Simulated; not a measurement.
# Cu4O5F: the cost of one run

Method: DFT PBE, scalar-relativistic, plane waves, PAW.

2 further runs of the same task are left out: 2 set aside as unsound or not needed.

## 1. The structure to begin with

The structure is monoclinic, space group P2 (No. 3). Conventional cell: a = 2.949 Å, b = 27.303 Å, c = 2.949 Å, α = 90.00°, β = 90.16°, γ = 90.00°. Around O (site symmetry 2) lie 2 Cu at 1.96 Å. Cu (site symmetry 2) is surrounded by 4 O at 1.96 Å. O (site symmetry 2) has 4 Cu at 1.96 Å in its first shell of neighbours. Around O (site symmetry 2) lie 4 Cu at 1.95 to 1.96 Å. Cu (site symmetry 2) has 4 O at 1.95 to 1.96 Å in its first shell of neighbours. Cu (site symmetry 2) is surrounded by 4 O at 1.85 to 1.96 Å. Only part of the 9 independent sites is listed.

Structure file:

```
CELL_PARAMETERS angstrom
2.94870 0.00000 0.00000
-0.00819 2.94869 0.00000
0.00000 0.00000 27.30252
ATOMIC_POSITIONS crystal
O 0.50000 0.50000 0.31133
Cu 0.50000 0.00000 0.35849
O 0.50000 0.50000 0.40566
Cu 0.00000 0.50000 0.45283
O 0.50000 0.50000 0.49992
Cu 0.50000 0.00000 0.54688
O 0.50000 0.50000 0.59397
Cu 0.00000 0.50000 0.64114
O 0.50000 0.50000 0.68178
```

Planes are indexed in the bulk's conventional cell (Cccm (No. 66)), a = 4.164 Å, b = 4.176 Å, c = 5.151 Å, α = 90.00°, β = 90.00°, γ = 90.00°.

It is a (001) slab, 10.3 Å thick as cut, with 17 Å of vacuum; its outer planes are O (top) and O (bottom). An earlier relaxation, lower half held, gave -29328.2582 eV, work function 8.27 eV (top face), 8.50 eV (bottom face), dipole along +c 0.011 e·Å per cell.

## 2. F at the top (O) site

Contents of input.yaml:

```yaml
crystal:
  lattice:
    - [2.9487032657, 0.0, 0.0]
    - [-0.0081921842, 2.9486918858, 0.0]
    - [0.0, 0.0, 29.3025242215]
  atoms:
    - { symbol: O, position: [0.5, 0.5, 0.2900773987] }
    - { symbol: Cu, position: [0.5, 0.0, 0.3340263608] }
    - { symbol: O, position: [0.5, 0.5, 0.3779753229] }
    - { symbol: Cu, position: [0.0, 0.5, 0.421924285] }
    - { symbol: O, position: [0.5, 0.5, 0.4657970641] }
    - { symbol: Cu, position: [0.5, 0.0, 0.5095556246] }
    - { symbol: O, position: [0.5, 0.5, 0.5534306575] }
    - { symbol: Cu, position: [0.0, 0.5, 0.597377592] }
    - { symbol: O, position: [0.5, 0.5, 0.6352436854] }
    - { symbol: F, position: [0.5, 0.5, 0.6775608588] }
basis:
  ecutwfc: 420
kpoints:
  mp_grid: { grid: [10, 10, 1] }
hamiltonian:
  xc: pbe
scf:
  occupations: { method: gaussian, width: 0.1 }
output:
  forces: true
  eigenvalues: true
relax:
  adjacent_minimum: "off"
  f_tol: 0.03
  max_steps: 70
  constraints: [{ sites: [0, 1, 2, 3] }]
efield:
  axis: 3
  dipole_correction: true
  ramp_width: 0.04
```

Started as:

```console
$ dft run input.yaml --threads 2 --pin off --max-ram 5120MiB --backend cpu --events-out ev --progress --plain --runs-dir out
```

**Question.** How long does this run take on 2 threads of Arm Neoverse V2, shared host, and how much memory does it need?

About 5 min, with a peak of 0.92 GiB.
